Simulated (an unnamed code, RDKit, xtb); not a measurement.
# Isomers of C5H6ClNO, a sample narrowed down

Which of a sample of isomers of C5H6ClNO is the most stable in the gas at 298.15 K, and what are its properties? The sample is small against all isomers, and the most stable one of this formula need not be in it.

Plan: many cheap relaxations first (GFN2-xTB), then density-functional screening, relaxation at PBE-D3(BJ)/def2-SVP, vibrations (at GFN2-xTB) and a final energy. The numbers are computed, not measured.

## Step 1: Drawing up candidates

Isomers were taken from a list of plausible structures; this is a sample, not all of them. That gives 14 candidates, of which 2 could not be built in three dimensions.

| label | SMILES | spin |
| --- | --- | --- |
| c012 | O=CNC(Cl)=C1CC1 | singlet |
| c046 | Cc1nc(Cl)c(C)o1 | singlet |
| c194 | C[C@@H]1C=C(Cl)NC1=O | singlet |
| c205 | N#C/C=C\OCCCl | singlet |
| c365 | CO[C@@H]1[C@H](Cl)[C@@H]1C#N | singlet |
| c395 | N#CCCO/C=C/Cl | singlet |
| c488 | Cc1nc(C)c(Cl)o1 | singlet |
| c506 | C[C@@H](Cl)[C@@H]1O[C@@H]1C#N | singlet |
| c601 | C#C[C@H](CCl)C(N)=O | singlet |
| c619 | N#C[C@@H]1COC[C@H]1Cl | singlet |
| c652 | O=CN/C=C1\C[C@@H]1Cl | singlet |
| c742 | C=C/C=C(\Cl)C(N)=O | singlet |

Candidates are built by distance geometry, with a force field where one applies, in up to four conformers (letters a to d).

## Step 2: Search with GFN2-xTB

All 25 starts are relaxed the same way. One of them, c506a (taken from a list of plausible isomers, embedded by distance geometry and MMFF94), in full:

Contents of start.xyz:

```xyz
14
c506a
C      0.821393    -1.485995    -0.641490
C      0.576697    -0.427937     0.412064
C      0.367603     0.966229    -0.167105
C     -0.890095     1.480654    -0.728234
C     -2.092777     0.668947    -0.695808
Cl     1.967002    -0.353342     1.565484
N     -3.017856    -0.025331    -0.674220
O     -0.416660     1.863641     0.591672
H      0.970364    -2.461541    -0.159862
H      1.753454    -1.267808    -1.238044
H      0.016305    -1.545324    -1.335040
H     -0.266826    -0.706908     1.064663
H      1.343002     1.315786    -0.610589
H     -0.869565     2.199394    -1.495173
```

Started as:

```
$ xtb start.xyz --gfn 2 --opt
```

The program printed (excerpt; [...] marks lines left out):

```text
* xtb version 6.7.1
[...]
          :  # basis functions                  44          :
[...]
          :  # electrons                        44          :
[...]
          :  Hamiltonian                  GFN2-xTB          :
[...]
          :  net charge                          0          :
          :  unpaired electrons                  0          :
[...]
   *** convergence criteria satisfied after 14 iterations ***
[...]
   *** GEOMETRY OPTIMIZATION CONVERGED AFTER 11 ITERATIONS ***
[...]
   *** convergence criteria satisfied after 3 iterations ***
[...]
         ::                     SUMMARY                     ::
         :::::::::::::::::::::::::::::::::::::::::::::::::::::
         :: total energy             -25.235539443825 Eh    ::
         :: gradient norm              0.000307484062 Eh/a0 ::
         :: HOMO-LUMO gap              4.690597809243 eV    ::
         ::.................................................::
         :: SCC energy               -25.534131561742 Eh    ::
         :: -> isotropic ES            0.030585763445 Eh    ::
         :: -> anisotropic ES          0.001768427231 Eh    ::
         :: -> anisotropic XC          0.019104815152 Eh    ::
         :: -> dispersion             -0.010394032847 Eh    ::
         :: repulsion energy           0.298592117917 Eh    ::
         :: add. restraining           0.000000000000 Eh    ::
         :: total charge               0.000000000000 e     ::
         :::::::::::::::::::::::::::::::::::::::::::::::::::::
[...]
        22        2.0000           -0.4272858             -11.6270 (HOMO)
        23                         -0.2549095              -6.9364 (LUMO)
[...]
     #   Z          covCN         q      C6AA      α(0)
     1   6          3.786    -0.122    22.856     6.809
     2   6          3.763     0.061    19.591     6.309
     3   6          3.785     0.117    18.684     6.157
     4   6          3.734     0.108    18.896     6.204
     5   6          1.893     0.108    28.435     8.612
     6  17          0.967    -0.189   105.096    15.684
     7   7          0.911    -0.192    25.158     7.254
     8   8          1.703    -0.289    18.804     5.855
     9   1          0.925     0.076     2.024     2.225
    10   1          0.925     0.063     2.168     2.302
    11   1          0.925     0.060     2.205     2.322
    12   1          0.924     0.077     2.014     2.219
    13   1          0.925     0.055     2.255     2.348
    14   1          0.925     0.068     2.113     2.273
[...]
     #   Z sym  total        # sym  WBO       # sym  WBO       # sym  WBO
 ---------------------------------------------------------------------------
     1   6      3.987 --     2      1.013    10      0.984     9      0.981
                            11      0.977
     2   6      3.945 --     1      1.013     3      0.998    12      0.965
                             6      0.933
     3   6      3.914 --     2      0.998     8      0.960    13      0.959
                             4      0.916
     4   6      3.909 --     5      1.050    14      0.942     8      0.923
                             3      0.916
     5   6      3.951 --     7      2.853     4      1.050
     6  17      1.005 --     2      0.933
     7   7      3.015 --     5      2.853
     8   8      2.015 --     3      0.960     4      0.923
     9   1      0.994 --     1      0.981
[...]
molecular dipole:
                 x           y           z       tot (Debye)
 q only:        0.248      -0.259      -1.118
   full:        0.622       0.145      -1.063       3.151
molecular quadrupole (traceless):
[...]
          | TOTAL ENERGY              -25.235539443825 Eh   |
          | GRADIENT NORM               0.000307484062 Eh/α |
          | HOMO-LUMO GAP               4.690597809243 eV   |
           -------------------------------------------------
[...]
```

## Step 3: Distinct minima at GFN2-xTB

25 of the 25 relaxations converged. 25 distinct structures remain, the lowest 22 here:

```
label  start                   SMILES after     spin  energy (kcal/mol)
c046a  drawn                Cc1nc(Cl)c(C)o1  singlet                0.0
c488a  drawn                Cc1nc(C)c(Cl)o1  singlet                1.4
c194a  drawn           C[C@@H]1C=C(Cl)NC1=O  singlet                6.1
c619b  drawn          N#C[C@@H]1COC[C@H]1Cl  singlet               36.0
c619a  drawn          N#C[C@@H]1COC[C@H]1Cl  singlet               36.9
c742a  drawn             C=C/C=C(\Cl)C(N)=O  singlet               38.9
c742b  drawn             C=C/C=C(\Cl)C(N)=O  singlet               43.3
c012a  drawn                O=CNC(Cl)=C1CC1  singlet               44.6
c652a  drawn           O=CN/C=C1\C[C@@H]1Cl  singlet               46.9
c012b  drawn                O=CNC(Cl)=C1CC1  singlet               48.1
c652b  drawn           O=CN/C=C1\C[C@@H]1Cl  singlet               49.1
c601d  drawn            C#C[C@H](CCl)C(N)=O  singlet               53.5
c506a  drawn  C[C@@H](Cl)[C@@H]1O[C@@H]1C#N  singlet               53.9
c601a  drawn            C#C[C@H](CCl)C(N)=O  singlet               53.9
c601c  drawn            C#C[C@H](CCl)C(N)=O  singlet               54.4
c601b  drawn            C#C[C@H](CCl)C(N)=O  singlet               54.8
c205d  drawn                  N#C/C=C\OCCCl  singlet               55.1
c205b  drawn                  N#C/C=C\OCCCl  singlet               55.2
c395a  drawn                  N#CCCO/C=C/Cl  singlet               55.3
c395b  drawn                  N#CCCO/C=C/Cl  singlet               55.9
c205c  drawn                  N#C/C=C\OCCCl  singlet               56.1
c395c  drawn                  N#CCCO/C=C/Cl  singlet               57.3
```

## Step 4: Single points on the low minima

A choice of the minima (the low ones first, few conformers of a pattern, up to a cap) and the lowest that fell apart get a single point at r2SCAN-D4/def2-SVP on the tight-binding geometry, and one at HF/STO-3G for comparison. The lowest singlets are also tried as triplets at the same geometry (label ending in t). The first, c046a:

Contents of input.yaml:

```yaml
crystal:
  periodic: [false, false, false]
  atoms:
    - symbol: C
      position_ang: [1.794597, -1.848029, -0.041505]
    - symbol: C
      position_ang: [0.929979, -0.718453, -0.446810]
    - symbol: C
      position_ang: [0.024777, 0.901526, -1.451497]
    - symbol: C
      position_ang: [-0.685883, 0.708101, -0.301088]
    - symbol: C
      position_ang: [-1.864769, 1.386066, 0.288789]
    - symbol: Cl
      position_ang: [-0.240770, 2.065904, -2.656852]
    - symbol: N
      position_ang: [1.039966, -0.008988, -1.524284]
    - symbol: O
      position_ang: [-0.096346, -0.336316, 0.338779]
    - symbol: H
      position_ang: [2.259136, -1.639149, 0.920618]
    - symbol: H
      position_ang: [1.203113, -2.756919, 0.056048]
    - symbol: H
      position_ang: [2.560856, -1.988989, -0.796238]
    - symbol: H
      position_ang: [-1.641509, 2.433971, 0.483739]
    - symbol: H
      position_ang: [-2.131905, 0.896236, 1.220681]
    - symbol: H
      position_ang: [-2.708961, 1.342641, -0.397317]
basis:
  gaussian:
    orbitals: def2-SVP
hamiltonian:
  xc: {name: r2SCAN}
  dispersion: d4
scf:
  lower_state_search: off
```

Started as:

```
$ dft run input.yaml --threads 4 --pin off --max-ram 7830MiB --events-out events.jsonl --progress --plain --runs-dir runs
```

The program printed (excerpt; [...] marks lines left out):

```text
Warning: RAYON_NUM_THREADS=4 ignored (pool sized by the plan → 4); use --threads N
Functional definition: r2SCAN
  name "r2SCAN"
[...]
1648 factors; their error is unknown
[...]
mean field -21326.13195693 eV, -783.7208940458 hartree, gradient 2.1e-6 eV, S^2 0.000000; 0 other end points of the search recorded, 0 dependent functions left out
reference -21326.13196696 eV, -783.7208944143 hartree; 34, 34 occupied and 112, 112 virtual orbitals, 1648 factors
Total energy: -21326.23033459 eV, -783.7245093581 hartree
Checks for a lower state left out: stability, starts, cluster_reference, orbital_swaps, neighbouring_geometries, increment
```

Run time: 2.2 s. Hardware: 4 threads of Arm Neoverse V1, shared host; peak memory 0.2 GiB.

Relative energies in kcal/mol, each column from its lowest structure that stays in one piece:

```csv
label,SMILES,spin,GFN2-xTB,HF/STO-3G,r2SCAN-D4/def2-SVP
c194a,C[C@@H]1C=C(Cl)NC1=O,singlet,6.1,21.4,0.0
c046a,Cc1nc(Cl)c(C)o1,singlet,0.0,0.5,3.5
c488a,Cc1nc(C)c(Cl)o1,singlet,1.4,2.8,5.5
c619b,N#C[C@@H]1COC[C@H]1Cl,singlet,36.0,0.0,29.3
c194at,C[C@@H]1C=C(Cl)NC1=O,triplet,–,–,81.2
c046at,Cc1nc(Cl)c(C)o1,triplet,–,–,92.3
c488at,Cc1nc(C)c(Cl)o1,triplet,–,–,92.9
```

## Step 5: Relaxing the best candidates

3 candidates are relaxed at PBE-D3(BJ)/def2-SVP (chosen among the lowest in one piece). The first, c194a:

Contents of input.yaml:

```yaml
crystal:
  periodic: [false, false, false]
  atoms:
    - {symbol: C, position_ang: [1.405264, -1.159371, -0.236243]}
    - {symbol: C, position_ang: [-0.000288, -0.636923, 0.069496]}
    - {symbol: C, position_ang: [-0.824060, -0.361496, -1.154466]}
    - {symbol: C, position_ang: [-1.152751, 0.929480, -1.155631]}
    - {symbol: C, position_ang: [0.060372, 0.724631, 0.757619]}
    - {symbol: Cl, position_ang: [-2.065964, 1.823216, -2.289695]}
    - {symbol: "N", position_ang: [-0.650237, 1.586515, -0.038808]}
    - {symbol: O, position_ang: [0.613998, 1.020337, 1.784365]}
    - {symbol: H, position_ang: [1.978976, -1.214037, 0.685226]}
    - {symbol: H, position_ang: [1.351502, -2.148120, -0.683970]}
    - {symbol: H, position_ang: [1.913485, -0.488692, -0.924746]}
    - {symbol: H, position_ang: [-0.501114, -1.346494, 0.735924]}
    - {symbol: H, position_ang: [-1.073532, -1.095699, -1.892417]}
    - {symbol: H, position_ang: [-0.777120, 2.568660, 0.148824]}
basis:
  gaussian:
    orbitals: def2-SVP
total_charge: 0
hamiltonian:
  xc: pbe
  dispersion: d3bj
scf:
  lower_state_search: "off"
relax:
  f_tol: 0.006
```

Started as:

```
$ dft run input.yaml --threads 4 --pin off --max-ram 7830MiB --events-out events.jsonl --progress --plain --runs-dir runs
```

The program printed (excerpt; [...] marks lines left out):

```text
Warning: RAYON_NUM_THREADS=4 ignored (pool sized by the plan → 4); use --threads N
[...]
Functional definition: PBE
  name "PBE"
[...]
1648 factors; their error is unknown
[...]
mean field -21316.34803760 eV, -783.3613416421 hartree, gradient 3.8e-6 eV, S^2 0.000000; 0 other end points of the search recorded, 0 dependent functions left out
[...]
reference -21316.34807150 eV, -783.3613428880 hartree; 34, 34 occupied and 112, 112 virtual orbitals, 1648 factors
relax step   1: F+E_penalty+E_count = -21316.74108236 eV  Δ(F+E_penalty+E_count) = +0.000e0 eV  max|allowed force component| = 1.304e0 eV/Å  Δτ_max = 0.0000 Å  (21 SCF iters, accepted)
[...]
relax step   7: F+E_penalty+E_count = -21316.85117227 eV  Δ(F+E_penalty+E_count) = -1.428e-4 eV  max|allowed force component| = 1.718e-2 eV/Å  Δτ_max = 0.0099 Å  (22 SCF iters, accepted)
[...]
Atom 5 at    -2.160566     1.841234    -2.264628 Å, force     0.001919    -0.001017     0.001808 eV/Å
Atom 6 at    -0.698414     1.603691    -0.020285 Å, force     0.001050    -0.001733     0.002544 eV/Å
Atom 7 at     0.686917     1.031990     1.765045 Å, force     0.002516     0.003133     0.003684 eV/Å
Atom 8 at     1.981581    -1.224001     0.748203 Å, force     0.001723    -0.000558     0.000703 eV/Å
Atom 9 at     1.379379    -2.217995    -0.628003 Å, force    -0.000509    -0.000487    -0.001036 eV/Å
Atom 10 at     1.993437    -0.556080    -0.919196 Å, force     0.000768     0.000561    -0.000136 eV/Å
Atom 11 at    -0.523746    -1.312427     0.718119 Å, force    -0.001172    -0.000974     0.000479 eV/Å
Atom 12 at    -1.082956    -1.074131    -1.980072 Å, force     0.001679    -0.003844     0.000660 eV/Å
Atom 13 at    -0.823378     2.596533     0.179298 Å, force     0.000944     0.001863     0.000438 eV/Å
Dipole moment:    -0.195506    -0.069926    -0.346137 e Å
Checks for a lower state left out: stability, starts, cluster_reference, orbital_swaps, neighbouring_geometries, increment
```

Wall time 12 s (4 threads of Arm Neoverse V1, shared host); peak memory 0.2 GiB.

Energy change by step (eV): 0.0000, -0.0966, -0.1059, -0.1081, -0.1095, -0.1099, -0.1101, -0.1101.

After the run. Bond lengths: C1–C2 1.534 Å, C2–C3 1.511 Å, C3–C4 1.353 Å, C2–C5 1.547 Å, C4–Cl6 1.723 Å, C4–N7 1.403 Å, C5–N7 1.394 Å, C5–O8 1.218 Å, C1–H9 1.108 Å, C1–H10 1.108 Å, C1–H11 1.108 Å, C2–H12 1.116 Å, C3–H13 1.095 Å, N7–H14 1.020 Å. Some angles: C1–C2–C3 116.6°, C1–C2–C5 111.4°, C3–C2–C5 103.9°, C2–C3–C4 107.5°, C3–C4–Cl6 129.4°, C3–C4–N7 112.3°, Cl6–C4–N7 118.3°, C2–C5–N7 105.6°, C2–C5–O8 128.2°, N7–C5–O8 126.2°.

## Step 6: Ranking at PBE-D3(BJ)/def2-SVP

```
label     spin  r2SCAN-D4/def2-SVP (kcal/mol)  PBE-D3(BJ)/def2-SVP, relaxed (kcal/mol)  time
c194a  singlet                            0.0                                      0.0  12 s
c046a  singlet                            3.5                                      2.7  40 s
c488a  singlet                            5.5                                      5.0  39 s
```

c194a: Bond lengths: C1–C2 1.534 Å, C2–C3 1.511 Å, C3–C4 1.353 Å, C2–C5 1.547 Å, C4–Cl6 1.723 Å, C4–N7 1.403 Å, C5–N7 1.394 Å, C5–O8 1.218 Å, C1–H9 1.108 Å, C1–H10 1.108 Å, C1–H11 1.108 Å, C2–H12 1.116 Å, C3–H13 1.095 Å, N7–H14 1.020 Å. Some angles: C1–C2–C3 116.6°, C1–C2–C5 111.4°, C3–C2–C5 103.9°, C2–C3–C4 107.5°, C3–C4–Cl6 129.4°, C3–C4–N7 112.3°, Cl6–C4–N7 118.3°, C2–C5–N7 105.6°, C2–C5–O8 128.2°, N7–C5–O8 126.2°.

c046a: Bond lengths: C1–C2 1.486 Å, C3–C4 1.378 Å, C4–C5 1.481 Å, C3–Cl6 1.725 Å, C2–N7 1.309 Å, C3–N7 1.377 Å, C2–O8 1.371 Å, C4–O8 1.378 Å, C1–H9 1.109 Å, C1–H10 1.110 Å, C1–H11 1.104 Å, C5–H12 1.110 Å, C5–H13 1.110 Å, C5–H14 1.106 Å. Some angles: C1–C2–N7 128.6°, C1–C2–O8 117.9°, N7–C2–O8 113.5°, C3–C4–C5 134.6°, C3–C4–O8 105.7°, C5–C4–O8 119.7°, C4–C3–Cl6 126.6°, C4–C3–N7 110.8°, Cl6–C3–N7 122.5°, C2–N7–C3 104.3°.

c488a: Bond lengths: C1–C2 1.485 Å, C3–C4 1.490 Å, C3–C5 1.376 Å, C5–Cl6 1.708 Å, C2–N7 1.307 Å, C3–N7 1.393 Å, C2–O8 1.374 Å, C5–O8 1.370 Å, C1–H9 1.109 Å, C1–H10 1.109 Å, C1–H11 1.104 Å, C4–H12 1.109 Å, C4–H13 1.106 Å, C4–H14 1.109 Å. Some angles: C1–C2–N7 128.9°, C1–C2–O8 117.6°, N7–C2–O8 113.4°, C4–C3–C5 129.3°, C4–C3–N7 123.4°, C5–C3–N7 107.3°, C3–C5–Cl6 133.0°, C3–C5–O8 109.2°, Cl6–C5–O8 117.8°, C2–N7–C3 106.0°.

## Step 7: Vibrations and thermal terms

The lowest few in one piece go on as finalists. In this search the thermal terms come from GFN2-xTB at its own nearest minimum. The first, c194a:

Contents of start.xyz:

```xyz
14
c194a
C      1.427547    -1.193223    -0.210629
C      0.021971    -0.626469     0.027632
C     -0.813894    -0.353453    -1.201440
C     -1.190113     0.945276    -1.157727
C      0.080766     0.741063     0.749161
Cl    -2.160566     1.841234    -2.264628
N     -0.698414     1.603691    -0.020285
O      0.686917     1.031990     1.765045
H      1.981581    -1.224001     0.748203
H      1.379379    -2.217995    -0.628003
H      1.993437    -0.556080    -0.919196
H     -0.523746    -1.312427     0.718119
H     -1.082956    -1.074131    -1.980072
H     -0.823378     2.596533     0.179298
```

Started as:

```
$ xtb start.xyz --gfn 2 --ohess tight
```

The program printed (excerpt; [...] marks lines left out):

```text
* xtb version 6.7.1
[...]
          :  # basis functions                  44          :
[...]
          :  # electrons                        44          :
[...]
          :  Hamiltonian                  GFN2-xTB          :
[...]
          :  net charge                          0          :
          :  unpaired electrons                  0          :
[...]
   *** convergence criteria satisfied after 15 iterations ***
[...]
   *** GEOMETRY OPTIMIZATION CONVERGED AFTER 9 ITERATIONS ***
[...]
   *** convergence criteria satisfied after 3 iterations ***
[...]
         ::                     SUMMARY                     ::
         :::::::::::::::::::::::::::::::::::::::::::::::::::::
         :: total energy             -25.311686592798 Eh    ::
         :: gradient norm              0.000123877115 Eh/a0 ::
         :: HOMO-LUMO gap              3.972541712125 eV    ::
         ::.................................................::
         :: SCC energy               -25.593459341108 Eh    ::
         :: -> isotropic ES            0.038033209230 Eh    ::
         :: -> anisotropic ES          0.001110781414 Eh    ::
         :: -> anisotropic XC          0.006789197723 Eh    ::
         :: -> dispersion             -0.010961738819 Eh    ::
         :: repulsion energy           0.281772748309 Eh    ::
         :: add. restraining           0.000000000000 Eh    ::
         :: total charge              -0.000000000000 e     ::
         :::::::::::::::::::::::::::::::::::::::::::::::::::::
[...]
        22        2.0000           -0.3943811             -10.7317 (HOMO)
        23                         -0.2483931              -6.7591 (LUMO)
[...]
molecular dipole:
                 x           y           z       tot (Debye)
 q only:       -0.049      -0.575      -0.509
   full:       -0.344      -0.373      -0.836       2.485
molecular quadrupole (traceless):
[...]
          | TOTAL ENERGY              -25.311686593002 Eh   |
          | TOTAL ENTHALPY            -25.200469866466 Eh   |
          | TOTAL FREE ENERGY         -25.241887496789 Eh   |
          | GRADIENT NORM               0.000124740679 Eh/α |
[...]
```

## Step 8: Zero-point energy and free-energy terms

As xtb prints them, at 298.15 K, with its own treatment of low modes:

```csv
label,SMILES,spin,lowest mode (cm⁻¹),zero-point (kcal/mol),G − E (kcal/mol)
c194a,C[C@@H]1C=C(Cl)NC1=O,singlet,104,64.3,43.8
c046a,Cc1nc(Cl)c(C)o1,singlet,60,63.9,42.6
c488a,Cc1nc(C)c(Cl)o1,singlet,60,63.9,42.6
```

## Step 9: The final energy

Each finalist gets a single point at CCSD(T)/def2-SVP + MP2/def2-TZVPP - MP2/def2-SVP.

c194a, CCSD(T)/def2-SVP:

Contents of input.yaml:

```yaml
crystal:
  periodic: [false, false, false]
  atoms:
    - symbol: C
      position_ang: [1.427547, -1.193223, -0.210629]
    - symbol: C
      position_ang: [0.021971, -0.626469, 0.027632]
    - symbol: C
      position_ang: [-0.813894, -0.353453, -1.201440]
    - symbol: C
      position_ang: [-1.190113, 0.945276, -1.157727]
    - symbol: C
      position_ang: [0.080766, 0.741063, 0.749161]
    - symbol: Cl
      position_ang: [-2.160566, 1.841234, -2.264628]
    - symbol: "N"
      position_ang: [-0.698414, 1.603691, -0.020285]
    - symbol: O
      position_ang: [0.686917, 1.031990, 1.765045]
    - symbol: H
      position_ang: [1.981581, -1.224001, 0.748203]
    - symbol: H
      position_ang: [1.379379, -2.217995, -0.628003]
    - symbol: H
      position_ang: [1.993437, -0.556080, -0.919196]
    - symbol: H
      position_ang: [-0.523746, -1.312427, 0.718119]
    - symbol: H
      position_ang: [-1.082956, -1.074131, -1.980072]
    - symbol: H
      position_ang: [-0.823378, 2.596533, 0.179298]
basis:
  gaussian:
    orbitals: def2-SVP
correlation:
  method: ccsd_t
  frozen_orbitals: {C: 1, H: 0, "N": 1, Cl: 5, O: 1}
```

Started as:

```
$ dft run input.yaml --threads 4 --pin off --max-ram 7830MiB --events-out events.jsonl --progress --plain --runs-dir runs
```

The program printed (excerpt; [...] marks lines left out):

```text
Warning: RAYON_NUM_THREADS=4 ignored (pool sized by the plan → 4); use --threads N
Functional definition: HF
  name "HF"
[...]
1476 factors; integrals over basis functions are off by at most 1.3e-3 eV
[...]
mean field -21258.85294152 eV, -781.2484358328 hartree, gradient 7.3e-6 eV, S^2 0.000000; 0 other end points of the search recorded, 0 dependent functions left out; unrestricted orbitals would lower it
12 core orbitals not correlated: weight in the atoms' cores, before any rotation towards them, 1.000 or more for the frozen orbitals, at most 0.000 for the correlated occupied ones
reference -21258.85294152 eV, -781.2484358328 hartree; 22, 22 occupied and 112, 112 virtual orbitals, 1476 factors
second order -31.15379327 eV of doubles, -0.00000000 eV of singles
cycle   1  -31.51450932 eV  change   -3.6e-1 eV  update   1.4e-1
[...]
cycle  10  -32.56491449 eV  change   -3.1e-5 eV  update   2.5e-5
perturbative correction -1.19734273 eV, -0.0440015338 hartree
Total energy: -21292.61519874 eV, -782.4891759009 hartree
```

Run time: 34 s. Hardware: 4 threads of Arm Neoverse V1, shared host; peak memory 1.3 GiB.

(Continued in part 2 of 2.)
